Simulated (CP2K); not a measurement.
**AM1 run of GeN2H4 (SMILES [NH2][Ge][NH2])**

Aim: the energy change on altering one bond length of GeN2H4 at AM1, from 2 runs. 

Program for the calculation: CP2K 2026.2.

3 further runs of the same task are left out: 3 set aside as unsound or not needed.

## Step 1: The system as given

GeN2H4: 7 atoms, total charge 0, spin state singlet. As SMILES, `[NH2][Ge][NH2]`. Geometry: relaxed at PBE0-D4/def2-TZVP. This is one conformer, not always the lowest.

Bond lengths: N1–Ge2 1.827 Å, Ge2–N3 1.827 Å, N1–H4 1.006 Å, N1–H5 1.008 Å, N3–H6 1.008 Å, N3–H7 1.006 Å. Angles: N1–Ge2–N3 97.3°, Ge2–N1–H4 120.9°, Ge2–N1–H5 126.9°, Ge2–N3–H6 126.9°, Ge2–N3–H7 120.9°, H4–N1–H5 112.3°, H6–N3–H7 112.3°.

## Step 2: Energy and forces at AM1

gas.inp

```
&GLOBAL
    PROJECT gas
    RUN_TYPE ENERGY_FORCE
    PRINT_LEVEL MEDIUM
&END GLOBAL

&FORCE_EVAL
    METHOD Quickstep
    &DFT
        &QS
            METHOD AM1
            EPS_DEFAULT 1.0E-10
            &SE
                &COULOMB
                    CUTOFF [angstrom] 50
                    RC_RANGE [angstrom] 0
                &END COULOMB
                &EXCHANGE
                    CUTOFF [angstrom] 50
                    RC_RANGE [angstrom] 0
                &END EXCHANGE
            &END SE
        &END QS
        &POISSON
            PERIODIC NONE
            POISSON_SOLVER ANALYTIC
        &END POISSON
        &SCF
            SCF_GUESS ATOMIC
            EPS_SCF 1.0E-06
            MAX_SCF 150
            ADDED_MOS 2
            &DIAGONALIZATION
                ALGORITHM STANDARD
            &END DIAGONALIZATION
            &MIXING
                METHOD DIRECT_P_MIXING
                ALPHA 0.4
            &END MIXING
        &END SCF
        # extra output
        &PRINT
            &MOMENTS
                PERIODIC F
                REFERENCE COM
                MAX_MOMENT 1
            &END MOMENTS
            &MO ON
                ENERGIES T
                OCCUPATION_NUMBERS T
                NDIGITS 6
                &EACH
                    QS_SCF 0
                &END EACH
                ADD_LAST NUMERIC
            &END MO
            &HIRSHFELD OFF
            &END HIRSHFELD
        &END PRINT
    &END DFT
    &SUBSYS
        # vacuum box
        &CELL
            ABC 20 18.3 18.3
            PERIODIC NONE
        &END CELL
        &COORD
            N      8.834250     9.318550     8.496050
            Ge     9.944250     7.988850     9.077450
            N     11.208650     9.061450     9.844950
            H      7.984050     9.102450     8.003550
            H      8.966150    10.311150     8.613350
            H     11.205550    10.068950     9.882150
            H     12.015950     8.665750    10.296450
        &END COORD
    &END SUBSYS
    &PRINT
        &FORCES ON
        &END FORCES
    &END PRINT
&END FORCE_EVAL
```

Started as:

```
$ OMP_NUM_THREADS=1 cp2k.psmp -i gas.inp -o gas.out
```

The program printed:

```text
CP2K| version string:                                       CP2K version 2026.2
[...]
 GLOBAL| Method name                                                        CP2K
[...]
 GLOBAL| Run type                                                   ENERGY_FORCE
[...]
                             - Atoms:                                          7
[...]
                             - Spherical basis functions:                     16
[...]
 Number of electrons:                                                         18
[...]
     1 P_Mix/Diag. 0.40E+00    0.0     0.81499233       -15.8609899228 -1.59E+01
[...]
    17 DIIS/Diag.  0.24E-06    0.0     0.00000084       -20.2726613033 -7.92E-12
  *** SCF run converged in    17 steps ***
  Core-core repulsion energy [eV]:                            803.63355097476676
  Core Hamiltonian energy [eV]:                              -910.44724873143150
  Two-electron integral energy [eV]:                         -889.66694152448372
  Electronic energy [eV]:                                   -1355.28071949367359
  Total energy [eV]:                                         -551.64716851890660
  Atomic reference energy [eV]:                               551.82847432384608
  Heat of formation [kcal/mol]:                                 4.18101151826788
[...]
 SE_DIPOLE| Moment [Debye]         -0.11583620      -1.85223786      -0.14918002
 SE_DIPOLE| Derivative [a.u.]       0.00000000       0.00000000       0.00000000
 ENERGY| Total FORCE_EVAL ( QS ) energy [hartree]            -20.272661303332157
 FORCES| Atomic forces [hartree/bohr]
 FORCES|   Atom     x               y               z               |f|
 FORCES|      1 -1.27097132E-02 -3.75955715E-03 -7.28394135E-03   1.51237192E-02
 FORCES|      2  2.75185961E-03  4.28076214E-02  3.32157541E-03   4.30243889E-02
 FORCES|      3  1.19526977E-02 -6.41806744E-03  6.73002168E-03   1.51443641E-02
 FORCES|      4  1.88814295E-02  6.17091929E-03  1.09509960E-02   2.26828777E-02
 FORCES|      5  2.35914849E-04 -2.46564452E-02 -9.20169290E-04   2.46747372E-02
 FORCES|      6 -3.38285362E-03 -2.42863802E-02 -2.87358447E-03   2.46886502E-02
 FORCES|      7 -1.77293348E-02  1.01419093E-02 -9.92489802E-03   2.27088361E-02
 FORCES| Sum     2.49800181E-16 -5.48172618E-16 -2.56739074E-16
 FORCES| Total atomic force                                       6.54834561E-16
[...]
```

Wall time 1 s (1 thread of Intel Xeon 6975P-C (Granite Rapids), shared host); peak memory 0.18 GiB.

## Step 3: The distorted shape at the same level

qs.inp

```
&global
    project qs
    run_type ENERGY_FORCE
    print_level MEDIUM
&end
&force_eval
    method Quickstep
    &dft
        ! Quickstep
        &qs
            method AM1
            eps_default 1.0E-10
            &se
                &coulomb
                    cutoff [angstrom] 50
                    rc_range [angstrom] 0
                &end
                &exchange
                    cutoff [angstrom] 50
                    rc_range [angstrom] 0
                &end
            &end
        &end
        &poisson
            periodic NONE
            poisson_solver ANALYTIC
        &end
        &scf
            scf_guess ATOMIC
            eps_scf 1.0E-06
            max_scf 150
            added_mos 2
            &diagonalization
                algorithm STANDARD
            &end
            &mixing
                method DIRECT_P_MIXING
                alpha 0.4
            &end
        &end
        ! extra output
        &print
            &moments
                periodic F
                reference COM
                max_moment 1
            &end
            &mo ON
                energies T
                occupation_numbers T
                ndigits 6
                &each
                    qs_scf 0
                &end
                add_last NUMERIC
            &end
            &hirshfeld OFF
            &end
        &end
    &end
    ! atoms, cell and kinds
    &subsys
        &cell
            abc 20.3 18.6 18.4
            periodic NONE
        &end
        &coord
            N      8.873250     9.601521     8.487909
            Ge    10.205250     8.005880     9.185590
            N     11.469650     9.078480     9.953090
            H      8.023050     9.385420     7.995409
            H      9.005150    10.594120     8.605209
            H     11.466550    10.085980     9.990290
            H     12.276950     8.682780    10.404590
        &end
    &end
    ! extra output
    &print
        &forces ON
        &end
    &end
&end
```

Started as:

```
$ OMP_NUM_THREADS=1 cp2k.psmp -i qs.inp > qs.out 2>&1
```

The program printed:

```text
CP2K| version string:                                       CP2K version 2026.2
[...]
 GLOBAL| Method name                                                        CP2K
[...]
 GLOBAL| Run type                                                   ENERGY_FORCE
[...]
                             - Atoms:                                          7
[...]
                             - Spherical basis functions:                     16
[...]
 Number of electrons:                                                         18
[...]
     1 P_Mix/Diag. 0.40E+00    0.0     0.82340866       -15.9398389038 -1.59E+01
[...]
    18 DIIS/Diag.  0.19E-06    0.0     0.00000048       -20.2233129204 -6.24E-12
  *** SCF run converged in    18 steps ***
  Core-core repulsion energy [eV]:                            763.96947675997546
  Core Hamiltonian energy [eV]:                              -908.61260105853694
  Two-electron integral energy [eV]:                         -811.32241285949726
  Electronic energy [eV]:                                   -1314.27380748828568
  Total energy [eV]:                                         -550.30433072831011
  Atomic reference energy [eV]:                               551.82847432384608
  Heat of formation [kcal/mol]:                                35.14758907227725
[...]
 SE_DIPOLE| Moment [Debye]         -1.26540031      -0.77246056      -0.76415588
 SE_DIPOLE| Derivative [a.u.]       0.00000000       0.00000000       0.00000000
 ENERGY| Total FORCE_EVAL ( QS ) energy [hartree]            -20.223312920401980
 FORCES| Atomic forces [hartree/bohr]
 FORCES|   Atom     x               y               z               |f|
 FORCES|      1  3.30320709E-02 -4.35777145E-02  1.71396633E-02   5.73053485E-02
 FORCES|      2 -3.22285633E-02  9.34833632E-02 -1.46119499E-02   9.99566335E-02
 FORCES|      3 -3.98770634E-03 -1.01672064E-02 -2.53893045E-03   1.12124956E-02
 FORCES|      4  2.24226862E-02  2.46557402E-03  1.28837562E-02   2.59778191E-02
 FORCES|      5  2.21107285E-03 -2.85680655E-02  1.02683609E-04   2.86536865E-02
 FORCES|      6 -4.07846124E-03 -2.34441633E-02 -3.23932490E-03   2.40157420E-02
 FORCES|      7 -1.73710990E-02  9.80821241E-03 -9.73589783E-03   2.21978336E-02
 FORCES| Sum     4.99600361E-16  3.95516953E-16  1.11022302E-16
 FORCES| Total atomic force                                       6.46807647E-16
[...]
```

It took 1 s on 1 thread of Intel Xeon 6975P-C (Granite Rapids), shared host; peak memory 0.18 GiB.

## Step 4: Summary of results

Level: AM1.

| quantity | value |
| --- | --- |
| first shape: total energy | -20.27266 Eh |
| first shape: dipole moment | 1.86 D |
| first shape: HOMO energy | -7.85 eV |
| first shape: LUMO energy | 0.19 eV |
| first shape: HOMO–LUMO gap | 8.03 eV |
| first shape: heat of formation at this unrelaxed shape | 4.2 kcal/mol |
| first shape: largest force on an atom | 2.212 eV/Å |
| distorted shape: total energy | -20.22331 Eh |
| distorted shape: dipole moment | 1.67 D |
| distorted shape: HOMO energy | -8.28 eV |
| distorted shape: LUMO energy | -0.42 eV |
| distorted shape: HOMO–LUMO gap | 7.86 eV |
| distorted shape: heat of formation at this unrelaxed shape | 35.1 kcal/mol |
| distorted shape: largest force on an atom | 5.140 eV/Å |
| energy change with the N1–Ge2 bond stretched from 1.827 to 2.192 Å | 1.343 eV |

With the N1–Ge2 bond stretched from 1.827 to 2.192 Å the energy rises by 1.34 eV (31 kcal/mol). The first shape isn't relaxed at this level, so the change isn't measured from a minimum. The largest force (first shape) is 2.21 eV/Å: the shape isn't a stationary point for this species at this level.
